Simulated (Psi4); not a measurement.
# C2H2FSi (SMILES C#C[SiH]F): UDSD-PBEP86/def2-SVPD (density fitting for correlation)

What is the vertical doublet–quartet gap of C2H2FSi at UDSD-PBEP86/def2-SVPD (density fitting for correlation)? 

Program for the calculation: Psi4 1.11.

## (1) The molecule

C2H2FSi: 6 atoms, total charge 0, spin state doublet. As SMILES, `C#C[SiH]F`. Geometry: relaxed at PBE0-D4/def2-TZVP.

Bond lengths: C1–C2 1.209 Å, C2–Si3 1.806 Å, Si3–F4 1.599 Å, C1–H5 1.066 Å, Si3–H6 1.485 Å. Angles: C1–C2–Si3 173.2°, C2–Si3–F4 109.8°, C2–C1–H5 179.1°, C2–Si3–H6 111.2°, F4–Si3–H6 108.3°.

## (2) The energy at UDSD-PBEP86/def2-SVPD (density fitting for correlation)

job.inp reads:

```
memory 2200 mb

molecule mol {
  0 2
  C      0.118100    -0.680000    -1.605700
  C      0.120400    -0.213700    -0.490100
  Si     0.338300     0.466700     1.168800
  F     -0.478000    -0.412300     2.226800
  H      0.100300    -1.089200    -2.590300
  H     -0.157100     1.864400     1.244300
  units angstrom
  symmetry c1
}

set basis def2-SVPD
set reference uks
set puream true
set e_convergence 1e-09
set d_convergence 1e-08
set scf_type pk
set dft_radial_points 99
set dft_spherical_points 590
set num_frozen_docc 8
set maxiter 100

energy('dsd-pbep86')
```

Started as:

```
psi4 job.inp job.out -n 1
```

job.out:

```text
[...]
  Running in c1 symmetry.
[...]
  Nuclear repulsion =  130.576000701221830
[...]
  Multiplicity = 2
[...]
  Nalpha       = 19
  Nbeta        = 18
[...]
    Number of basis functions: 103
[...]
   @UKS iter   1:  -465.44551174060541   -8.13408e-01   4.58954e-03 DIIS/ADIIS
[...]
   @UKS iter  19:  -465.58108131883273   -7.56017e-12   6.00059e-09 DIIS
[...]
   @S^2 Observed:                7.664808723E-01
[...]
    Orbital Energies [Eh]
    ---------------------
    Alpha Occupied:
       1A    -67.903200     2A    -25.737570     3A    -10.903533
       4A    -10.873728     5A     -5.902760     6A     -4.101189
       7A     -4.095963     8A     -4.093604     9A     -1.442732
      10A     -0.946790    11A     -0.739770    12A     -0.680545
      13A     -0.618387    14A     -0.609072    15A     -0.596121
      16A     -0.491475    17A     -0.411618    18A     -0.394665
      19A     -0.308874
    Alpha Virtual:
      20A      0.037751    21A      0.065978    22A      0.069577
      23A      0.095126    24A      0.102905    25A      0.127577
[...]
  @UKS Final Energy:  -465.58108131883273
   => Energetics <=
    Nuclear Repulsion Energy =            130.5760007012218296
    One-Electron Energy =                -902.3879036903047108
    Two-Electron Energy =                 318.4106324422925240
    DFT Exchange-Correlation Energy =     -12.1798107720423303
    Empirical Dispersion Energy =           0.0000000000000000
    VV10 Nonlocal Energy =                  0.0000000000000000
    Total Energy =                       -465.5810813188327302
  UHF NO Occupations:
  HONO-2 :   17  A 1.9993754
  HONO-1 :   18  A 1.9932981
[...]
 Multipole Moments:
 ------------------------------------------------------------------------------------
     Multipole            Electronic (a.u.)      Nuclear  (a.u.)        Total (a.u.)
 ------------------------------------------------------------------------------------
 L = 1.  Multiply by 2.5417464519 to convert [e a0] to [Debye]
 Dipole X            :         -0.0975684            0.3634083            0.2658399
 Dipole Y            :         -1.0145893            1.1874886            0.1728992
 Dipole Z            :          3.2858124           -3.9704923           -0.6846799
 Magnitude           :                                                    0.7545539
[...]
```

Wall time 27 s (1 thread of AMD EPYC 9R45 (Zen 5), shared host); peak memory 0.87 GiB.

## (3) The quartet

c2h2fsi.in reads:

```
memory 2.2 GB

molecule mol {
  0 4
  C      0.118100    -0.680000    -1.605700
  C      0.120400    -0.213700    -0.490100
  Si     0.338300     0.466700     1.168800
  F     -0.478000    -0.412300     2.226800
  H      0.100300    -1.089200    -2.590300
  H     -0.157100     1.864400     1.244300
  symmetry c1
  no_reorient
  no_com
}

set basis def2-SVPD
set reference uks
set puream true
set e_convergence 1e-09
set d_convergence 1e-08
set scf_type pk
set dft_radial_points 99
set dft_spherical_points 590
set num_frozen_docc 8
set maxiter 100

e_tot, wfn = energy("dsd-pbep86", return_wfn=True)
```

Started as:

```
psi4 c2h2fsi.in c2h2fsi.out -n 1
```

c2h2fsi.out:

```text
[...]
  Running in c1 symmetry.
[...]
  Nuclear repulsion =  130.576000701221858
[...]
  Multiplicity = 4
[...]
  Nalpha       = 20
  Nbeta        = 17
[...]
    Number of basis functions: 103
[...]
   @UKS iter   1:  -465.10689908409626   -4.74794e-01   5.64022e-03 DIIS/ADIIS
[...]
   @UKS iter  27:  -465.41366860341429   -2.49543e-11   8.05404e-09 DIIS
[...]
   @S^2 Observed:                3.774256204E+00
[...]
    Orbital Energies [Eh]
    ---------------------
    Alpha Occupied:
       1A    -67.892826     2A    -25.726150     3A    -10.918115
       4A    -10.910986     5A     -5.890909     6A     -4.089641
       7A     -4.084511     8A     -4.081716     9A     -1.433955
      10A     -1.021354    11A     -0.756201    12A     -0.691986
      13A     -0.622655    14A     -0.601358    15A     -0.594446
      16A     -0.527284    17A     -0.489466    18A     -0.446651
      19A     -0.307118    20A     -0.213118
    Alpha Virtual:
      21A      0.053234    22A      0.062846    23A      0.089607
      24A      0.098603    25A      0.101752    26A      0.151001
[...]
  @UKS Final Energy:  -465.41366860341429
   => Energetics <=
    Nuclear Repulsion Energy =            130.5760007012218580
    One-Electron Energy =                -902.1330003100958947
    Two-Electron Energy =                 318.3341813828354248
    DFT Exchange-Correlation Energy =     -12.1908503773756500
    Empirical Dispersion Energy =           0.0000000000000000
    VV10 Nonlocal Energy =                  0.0000000000000000
    Total Energy =                       -465.4136686034142940
  UHF NO Occupations:
  HONO-2 :   18  A 1.0000000
  HONO-1 :   19  A 1.0000000
[...]
 Multipole Moments:
 ------------------------------------------------------------------------------------
     Multipole            Electronic (a.u.)      Nuclear  (a.u.)        Total (a.u.)
 ------------------------------------------------------------------------------------
 L = 1.  Multiply by 2.5417464519 to convert [e a0] to [Debye]
 Dipole X            :         -3.1806638            3.4173807            0.2367170
 Dipole Y            :          3.4134458           -3.3332879            0.0801579
 Dipole Z            :        -43.3975071           42.4878463           -0.9096608
 Magnitude           :                                                    0.9433678
[...]
```

Run time: 37 s. Hardware: 1 thread of AMD EPYC 9R45 (Zen 5), shared host; peak memory 0.87 GiB.

## (4) Outcome

Level: UDSD-PBEP86/def2-SVPD (density fitting for correlation), 8 core orbitals frozen.

| quantity | value |
| --- | --- |
| doublet: total energy | -465.86334 Eh |
| doublet: HOMO energy (SCF part's orbitals) (highest over α and β) | -8.40 eV |
| doublet: LUMO energy (SCF part's orbitals) (lowest over α and β) | -0.56 eV |
| doublet: ⟨S²⟩ | 0.766 |
| quartet: total energy | -465.66670 Eh |
| quartet: HOMO energy (SCF part's orbitals) (highest over α and β) | -5.80 eV |
| quartet: LUMO energy (SCF part's orbitals) (lowest over α and β) | -2.39 eV |
| quartet: ⟨S²⟩ | 3.774 |
| vertical energy of the quartet above the doublet | 5.351 eV |

What this shows: At this shape the quartet lies 5.35 eV (123 kcal/mol) above the doublet. With no_com the log's rotational constants are taken about the origin, not the centre of mass, so they aren't the molecule's.
